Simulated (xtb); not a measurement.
# C2H4BO2 (SMILES C=[C]B(O)O): GFN2-xTB

What is the vertical ionisation energy of C2H4BO2 at GFN2-xTB? 

The results are computed with xtb 6.7.1.

**1. The system as given**

C2H4BO2: 9 atoms, total charge 0, spin state doublet. As SMILES, `C=[C]B(O)O`. The shape is that of a GFN2-xTB optimisation. This is one conformer, not always the lowest.

Bond lengths: C1–C2 1.285 Å, C2–B3 1.498 Å, B3–O4 1.372 Å, B3–O5 1.372 Å, C1–H6 1.087 Å, C1–H7 1.087 Å, O4–H8 0.957 Å, O5–H9 0.957 Å. Angles: C1–C2–B3 179.6°, C2–B3–O4 118.2°, C2–B3–O5 118.3°, O4–B3–O5 123.5°, C2–C1–H6 123.3°, C2–C1–H7 123.1°, B3–O4–H8 115.8°, B3–O5–H9 115.7°, H6–C1–H7 113.6°.

**2. Energy and one-electron properties at GFN2-xTB**

xtb.inp

```
$chrg 0
$spin 1
$cube
   step=0.5
$write
   density=true
   spin density=true
$end
```

start.xyz

```xyz
9
start
C     -0.104930     1.633440     1.247440
C     -0.043070     0.610040     0.472080
B      0.034750    -0.577300    -0.437750
O      1.253960    -0.899620    -0.979120
O     -1.114630    -1.284720    -0.685450
H      0.044270     1.577380     2.322390
H     -0.312430     2.638430     0.889350
H      1.265020    -1.664730    -1.553690
H     -1.022940    -2.032920    -1.275250
```

Started as:

```
$ xtb start.xyz --gfn 2 -I xtb.inp --sp > out.txt
```

Log:

```text
* xtb version 6.7.1
[...]
          :  # basis functions                  24          :
[...]
          :  # electrons                        27          :
[...]
          :  Hamiltonian                  GFN2-xTB          :
[...]
          :  net charge                          0          :
          :  unpaired electrons                  1          :
[...]
   *** convergence criteria satisfied after 11 iterations ***
[...]
         ::                     SUMMARY                     ::
         :::::::::::::::::::::::::::::::::::::::::::::::::::::
         :: total energy             -15.647304112478 Eh    ::
         :: gradient norm              0.000523077439 Eh/a0 ::
         :: HOMO-LUMO gap              3.247033592169 eV    ::
         ::.................................................::
         :: SCC energy               -15.826563608821 Eh    ::
         :: -> isotropic ES            0.081325223687 Eh    ::
         :: -> anisotropic ES          0.003812646841 Eh    ::
         :: -> anisotropic XC          0.004035836742 Eh    ::
         :: -> dispersion             -0.003557227440 Eh    ::
         :: repulsion energy           0.179259496343 Eh    ::
         :: add. restraining           0.000000000000 Eh    ::
         :: total charge               0.000000000000 e     ::
         :::::::::::::::::::::::::::::::::::::::::::::::::::::
[...]
        14        1.0000           -0.3146926              -8.5632 (HOMO)
        15                         -0.1953663              -5.3162 (LUMO)
[...]
     #   Z          covCN         q      C6AA      α(0)
     1   6 C        2.831    -0.082    30.051     8.983
     2   6 C        1.886    -0.092    33.662     9.371
     3   5 B        2.479     0.425    17.445     7.365
     4   8 O        1.593    -0.486    22.632     6.420
     5   8 O        1.593    -0.486    22.627     6.419
     6   1 H        0.925     0.073     2.048     2.238
     7   1 H        0.925     0.073     2.048     2.238
     8   1 H        0.806     0.287     0.760     1.369
     9   1 H        0.806     0.287     0.760     1.369
[...]
     #   Z sym  total        # sym  WBO       # sym  WBO       # sym  WBO
 ---------------------------------------------------------------------------
     1   6 C    3.990 --     2 C    2.133     6 H    0.910     7 H    0.909
     2   6 C    3.482 --     1 C    2.133     3 B    1.142
     3   5 B    3.416 --     2 C    1.142     5 O    1.113     4 O    1.112
     4   8 O    2.124 --     3 B    1.112     8 H    0.894
     5   8 O    2.124 --     3 B    1.113     9 H    0.894
     6   1 H    0.990 --     1 C    0.910
     7   1 H    0.990 --     1 C    0.909
     8   1 H    0.917 --     4 O    0.894
     9   1 H    0.917 --     5 O    0.894
 ---------------------------------------------------------------------------
[...]
molecular dipole:
                 x           y           z       tot (Debye)
 q only:        0.017      -0.241      -0.190
   full:        0.038      -0.537      -0.419       1.733
molecular quadrupole (traceless):
[...]
          | TOTAL ENERGY              -15.647304112478 Eh   |
          | GRADIENT NORM               0.000523077439 Eh/α |
          | HOMO-LUMO GAP               3.247033592169 eV   |
           -------------------------------------------------
[...]
```

Standard error:

```text
normal termination of xtb
```

It took 0.19 s on 1 thread of Intel Xeon Platinum 8488C (Sapphire Rapids), shared host.

Atomic charges (e):

```
atom  Mulliken
  C1    -0.082
  C2    -0.092
  B3    +0.425
  O4    -0.486
  O5    -0.486
  H6    +0.073
  H7    +0.073
  H8    +0.287
  H9    +0.287
```

**3. The singlet cation**

xcontrol

```
$cube
   step=0.4
$write
   density=true
   spin density=true
$end
```

mol.xyz

```xyz
9
start
C     -0.104930     1.633440     1.247440
C     -0.043070     0.610040     0.472080
B      0.034750    -0.577300    -0.437750
O      1.253960    -0.899620    -0.979120
O     -1.114630    -1.284720    -0.685450
H      0.044270     1.577380     2.322390
H     -0.312430     2.638430     0.889350
H      1.265020    -1.664730    -1.553690
H     -1.022940    -2.032920    -1.275250
```

Started as:

```
$ xtb mol.xyz --sp --input xcontrol -c 1 > xtb.out
```

Log:

```text
* xtb version 6.7.1
[...]
          :  # basis functions                  24          :
[...]
          :  # electrons                        26          :
[...]
          :  Hamiltonian                  GFN2-xTB          :
[...]
          :  net charge                          1          :
          :  unpaired electrons                  0          :
[...]
   *** convergence criteria satisfied after 12 iterations ***
[...]
         ::                     SUMMARY                     ::
         :::::::::::::::::::::::::::::::::::::::::::::::::::::
         :: total energy             -15.193786406007 Eh    ::
         :: gradient norm              0.125619263721 Eh/a0 ::
         :: HOMO-LUMO gap              1.599268029826 eV    ::
         ::.................................................::
         :: SCC energy               -15.373045902349 Eh    ::
         :: -> isotropic ES            0.169528466787 Eh    ::
         :: -> anisotropic ES         -0.012880683825 Eh    ::
         :: -> anisotropic XC          0.009291339669 Eh    ::
         :: -> dispersion             -0.002992286572 Eh    ::
         :: repulsion energy           0.179259496343 Eh    ::
         :: add. restraining           0.000000000000 Eh    ::
         :: total charge               1.000000000000 e     ::
         :::::::::::::::::::::::::::::::::::::::::::::::::::::
[...]
        13        2.0000           -0.6499871             -17.6870 (HOMO)
        14                         -0.5912151             -16.0878 (LUMO)
[...]
     #   Z          covCN         q      C6AA      α(0)
     1   6 C        2.831    -0.046    29.120     8.843
     2   6 C        1.886     0.112    28.344     8.599
     3   5 B        2.479     0.443    17.209     7.316
     4   8 O        1.593    -0.384    20.571     6.121
     5   8 O        1.593    -0.383    20.563     6.120
     6   1 H        0.925     0.275     0.786     1.386
     7   1 H        0.925     0.276     0.785     1.386
     8   1 H        0.806     0.353     0.581     1.197
     9   1 H        0.806     0.353     0.581     1.197
[...]
     #   Z sym  total        # sym  WBO       # sym  WBO       # sym  WBO
 ---------------------------------------------------------------------------
     1   6 C    3.977 --     2 C    2.364     6 H    0.776     7 H    0.775
     2   6 C    3.641 --     1 C    2.364     3 B    0.945     7 H    0.109
                             6 H    0.108
     3   5 B    3.446 --     5 O    1.238     4 O    1.237     2 C    0.945
     4   8 O    2.303 --     3 B    1.237     8 H    0.854     5 O    0.121
     5   8 O    2.303 --     3 B    1.238     9 H    0.854     4 O    0.121
     6   1 H    0.924 --     1 C    0.776     2 C    0.108
     7   1 H    0.924 --     1 C    0.775     2 C    0.109
     8   1 H    0.875 --     4 O    0.854
     9   1 H    0.875 --     5 O    0.854
 ---------------------------------------------------------------------------
[...]
molecular dipole:
                 x           y           z       tot (Debye)
 q only:       -0.051       0.818       0.618
   full:       -0.040       0.670       0.504       2.133
molecular quadrupole (traceless):
[...]
          | TOTAL ENERGY              -15.193786406007 Eh   |
          | GRADIENT NORM               0.125619263721 Eh/α |
          | HOMO-LUMO GAP               1.599268029826 eV   |
           -------------------------------------------------
[...]
```

Standard error:

```text
normal termination of xtb
```

Run time: 0.29 s. Hardware: 1 thread of Intel Xeon Platinum 8488C (Sapphire Rapids), shared host.

Atomic charges (e):

```
atom  Mulliken
  C1    -0.046
  C2    +0.112
  B3    +0.443
  O4    -0.384
  O5    -0.383
  H6    +0.275
  H7    +0.276
  H8    +0.353
  H9    +0.353
```

**4. Results**

Level: GFN2-xTB.

| quantity | value |
| --- | --- |
| doublet C2H4BO2: total energy | -15.64730 Eh |
| doublet C2H4BO2: dipole moment | 1.73 D |
| doublet C2H4BO2: HOMO energy (partly filled) | -8.56 eV |
| doublet C2H4BO2: LUMO energy | -5.32 eV |
| doublet C2H4BO2: dispersion energy | -9.34 kJ/mol |
| doublet C2H4BO2: mean polarisability (D4 model) | 45.8 bohr³ |
| singlet cation: total energy | -15.19379 Eh |
| singlet cation: HOMO energy | -17.69 eV |
| singlet cation: LUMO energy | -16.09 eV |
| singlet cation: HOMO–LUMO gap | 1.60 eV |
| singlet cation: dispersion energy | -7.86 kJ/mol |
| singlet cation: mean polarisability (D4 model) | 42.2 bohr³ |
| vertical ionisation energy (to the singlet cation) | 12.341 eV |

In words: The vertical ionisation energy comes to 12.34 eV (1191 kJ/mol). Only the singlet of the ionised species was computed; a triplet could lie lower. No empirical shift is applied, and without it xTB methods put this difference several eV too high. Mulliken charges (doublet C2H4BO2) run from -0.49 on O4 to +0.42 on B3. Mulliken charges (singlet cation) run from -0.38 on O4 to +0.44 on B3.
